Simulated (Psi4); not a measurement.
# SVWN5/def2-SVPD run of SiHF3 (SMILES F[SiH](F)F)

Aim: the energy change on altering one bond length of SiHF3 at SVWN5/def2-SVPD, from 2 runs. 

The calculation is run with Psi4 1.11.

2 further runs of the same task are left out: 1 that didn't finish, 1 set aside as unsound or not needed.

**1. The system as given**

SiHF3: 5 atoms, total charge 0, spin state singlet. As SMILES, `F[SiH](F)F`. The shape is that of a PBE0-D4/def2-TZVP optimisation.

Bond lengths: F1–Si2 1.573 Å, Si2–F3 1.573 Å, Si2–F4 1.573 Å, Si2–H5 1.461 Å. Angles: F1–Si2–F3 108.3°, F1–Si2–F4 108.3°, F3–Si2–F4 108.3°, F1–Si2–H5 110.7°, F3–Si2–H5 110.7°, F4–Si2–H5 110.7°.

**2. Energy and gradient at SVWN5/def2-SVPD**

Input file f3hsi.py:

```python
import psi4

psi4.set_memory(1600000000)
psi4.set_num_threads(1)
psi4.core.set_output_file('output.dat', False)

geom = psi4.geometry("""
0 1
F     -0.447100    -0.082200     1.491300
Si     0.040700     0.001700    -0.001800
F     -0.597100     1.281400    -0.657200
F     -0.495900    -1.263300    -0.767200
H      1.499400     0.062400    -0.065100
units angstrom
symmetry c1
no_reorient
no_com
""")

psi4.set_options({
    'basis': 'def2-SVPD',
    'reference': 'rks',
    'puream': True,
    'e_convergence': 1e-09,
    'd_convergence': 1e-08,
    'scf_type': 'pk',
    'dft_radial_points': 99,
    'dft_spherical_points': 590,
})

e, wfn = psi4.gradient("scf", dft_functional={"name": "SVWN5", "x_functionals": {"LDA_X": {}}, "c_functionals": {"LDA_C_VWN": {}}}, molecule=geom, return_wfn=True)
psi4.oeprop(wfn, "MULLIKEN_CHARGES", "MAYER_INDICES", "WIBERG_LOWDIN_INDICES", title="SCF")
print('gradient / Eh bohr^-1')
print(e.np.round(6))
print(f'energy = {wfn.energy():.10f} Eh')
```

On the command line:

```console
$ python f3hsi.py
```

output.dat:

```text
[...]
  Running in c1 symmetry.
[...]
  Nuclear repulsion =  188.407850402666924
[...]
  Multiplicity = 1
[...]
  Nalpha       = 21
  Nbeta        = 21
[...]
    Number of basis functions: 101
[...]
   @RKS iter   1:  -586.32684030368898   -1.48855e-01   6.15496e-03 DIIS/ADIIS
[...]
   @RKS iter  10:  -586.45214544390228   -3.75167e-12   3.48696e-09 DIIS
[...]
    Orbital Energies [Eh]
    ---------------------
    Doubly Occupied:
       1A    -65.242250     2A    -24.132962     3A    -24.132871
       4A    -24.132855     5A     -5.144939     6A     -3.591465
       7A     -3.591464     8A     -3.586978     9A     -1.124285
      10A     -1.093540    11A     -1.093509    12A     -0.553063
      13A     -0.483400    14A     -0.483390    15A     -0.468404
      16A     -0.430017    17A     -0.430007    18A     -0.406524
      19A     -0.406506    20A     -0.389965    21A     -0.359028
[...]
  @RKS Final Energy:  -586.45214544390228
   => Energetics <=
    Nuclear Repulsion Energy =            188.4078504026669236
    One-Electron Energy =               -1193.3978774532254192
    Two-Electron Energy =                 468.1618371565396615
    DFT Exchange-Correlation Energy =     -49.6239555498834832
    Empirical Dispersion Energy =           0.0000000000000000
    VV10 Nonlocal Energy =                  0.0000000000000000
    Total Energy =                       -586.4521454439022818
[...]
 Multipole Moments:
 ------------------------------------------------------------------------------------
     Multipole            Electronic (a.u.)      Nuclear  (a.u.)        Total (a.u.)
 ------------------------------------------------------------------------------------
 L = 1.  Multiply by 2.5417464519 to convert [e a0] to [Debye]
 Dipole X            :         22.8326367          -22.2830836            0.5495532
 Dipole Y            :          0.9501854           -0.9272886            0.0228968
 Dipole Z            :         -0.9912376            0.9671618           -0.0240758
 Magnitude           :                                                    0.5505566
[...]
  -Total Gradient:
     Atom            X                  Y                   Z
    ------   -----------------  -----------------  -----------------
       1        0.008739953524     0.001420438366    -0.024713002323
       2       -0.022778659343    -0.000938402896     0.000906792660
       3        0.011306385166    -0.021198266071     0.010858577872
       4        0.009614919892     0.021004389489     0.012698446461
       5       -0.006921004060    -0.000289491929     0.000299698438
[...]
  Mulliken Charges: (a.u.)
   Center  Symbol    Alpha    Beta     Spin     Total
       1     F     4.74744  4.74744  0.00000 -0.49488
       2    SI     6.24720  6.24720  0.00000  1.50561
       3     F     4.74742  4.74742  0.00000 -0.49483
       4     F     4.74742  4.74742  0.00000 -0.49484
       5     H     0.51052  0.51052  0.00000 -0.02105
   Total alpha = 21.00000, Total beta = 21.00000, Total charge =  0.00000
  Mayer Bond Indices:
[...]
```

On the terminal:

```text
gradient / Eh bohr^-1
[[ 0.00874   0.00142  -0.024713]
 [-0.022779 -0.000938  0.000907]
 [ 0.011306 -0.021198  0.010859]
 [ 0.009615  0.021004  0.012698]
 [-0.006921 -0.000289  0.0003  ]]
energy = -586.4521454439 Eh
```

It took 23 s on 1 thread of Intel Xeon Platinum 8259CL at 2.50GHz (Skylake/Cascade Lake), shared host; peak memory 0.59 GiB.

**3. The distorted shape, same level**

Input file input.inp:

```
memory 1600 MB

molecule {
  0 1
  F      0.196830     1.435823     2.409794
  Si     0.684630     1.519723     0.916694
  F      0.046830     2.799423     0.261294
  F     -0.495900    -1.263300    -0.767200
  H      2.143330     1.580423     0.853394
  symmetry c1
  no_reorient
  no_com
}

set {
  basis def2-SVPD
  puream true
  e_convergence 1e-09
  d_convergence 1e-08
  scf_type pk
  dft_radial_points 99
  dft_spherical_points 590
}

e, wfn = gradient("scf", dft_functional={"name": "SVWN5", "x_functionals": {"LDA_X": {}}, "c_functionals": {"LDA_C_VWN": {}}}, return_wfn=True)
oeprop(wfn, "QUADRUPOLE", "LOWDIN_CHARGES", "WIBERG_LOWDIN_INDICES", title="SCF")
```

On the command line:

```console
$ psi4 input.inp input.out -n 1
```

input.out, cut to the lines that bear on the results:

```text
[...]
  Running in c1 symmetry.
[...]
  Nuclear repulsion =  151.166411406034456
[...]
  Multiplicity = 1
[...]
  Nalpha       = 21
  Nbeta        = 21
[...]
    Number of basis functions: 101
[...]
   @RKS iter   1:  -585.90650386003938   -1.62664e-01   8.11460e-03 DIIS/ADIIS
[...]
   @RKS iter  21:  -586.22547485843972   -7.95808e-13   7.94296e-09 DIIS
[...]
  @RKS Final Energy:  -586.22547485843972
   => Energetics <=
    Nuclear Repulsion Energy =            151.1664114060344559
    One-Electron Energy =               -1118.2954536885235939
    Two-Electron Energy =                 430.2822648745765832
    DFT Exchange-Correlation Energy =     -49.3786974505272482
    Empirical Dispersion Energy =           0.0000000000000000
    VV10 Nonlocal Energy =                  0.0000000000000000
    Total Energy =                       -586.2254748584397248
[...]
  -Total Gradient:
     Atom            X                  Y                   Z
    ------   -----------------  -----------------  -----------------
       1        0.008390158457     0.006858351885    -0.017872071528
       2        0.003646369350     0.023255980325     0.014416078651
       3        0.010575003042    -0.012729260470     0.012910774372
       4       -0.010143820348    -0.023109140788    -0.013958328917
       5       -0.012521022459     0.005678891471     0.004478666435
[...]
 Multipole Moments:
 ------------------------------------------------------------------------------------
     Multipole            Electronic (a.u.)      Nuclear  (a.u.)        Total (a.u.)
 ------------------------------------------------------------------------------------
 L = 1.  Multiply by 2.5417464519 to convert [e a0] to [Debye]
 Dipole X            :        -16.4071920           17.8730108            1.4658188
 Dipole Y            :        -91.6443209           93.7380862            2.0937653
 Dipole Z            :        -57.0190162           58.2453314            1.2263152
 Magnitude           :                                                    2.8348416
 L = 2.  Multiply by 1.3450342976 to convert [e a0^2] to [Debye ang]
 Quadrupole XX       :        -67.1348970           49.0578101          -18.0770869
 Quadrupole XY       :        -95.3584503           97.5445780            2.1861277
[...]
```

It took 29 s on 1 thread of Intel Xeon Platinum 8259CL at 2.50GHz (Skylake/Cascade Lake), shared host; peak memory 0.58 GiB.

**4. Outcome**

At SVWN5/def2-SVPD:

```
                                                          quantity          value
                                         first shape: total energy  -586.45215 Eh
                                        first shape: dipole moment         1.40 D
                                          first shape: HOMO energy       -9.77 eV
                                          first shape: LUMO energy       -0.29 eV
                                        first shape: HOMO–LUMO gap        9.48 eV
                             first shape: largest force on an atom     1.356 eV/Å
                                     distorted shape: total energy  -586.22547 Eh
                                    distorted shape: dipole moment         7.21 D
                                      distorted shape: HOMO energy       -6.61 eV
                                      distorted shape: LUMO energy       -6.49 eV
                                    distorted shape: HOMO–LUMO gap        0.12 eV
                         distorted shape: largest force on an atom     1.483 eV/Å
energy change with the Si2–F4 bond stretched from 1.573 to 3.460 Å       6.168 eV
```

**Reading.** One bond (distorted shape) is far stretched, which a spin-restricted single reference describes badly; a broken-symmetry solution may lie lower. With the Si2–F4 bond stretched from 1.573 to 3.460 Å the energy rises by 6.17 eV (595 kJ/mol). The first shape isn't relaxed at this level, so the change isn't measured from a minimum. A restricted reference can't describe the breaking bond well at this length. The largest force (first shape) is 1.36 eV/Å: the shape isn't a stationary point for this species at this level.
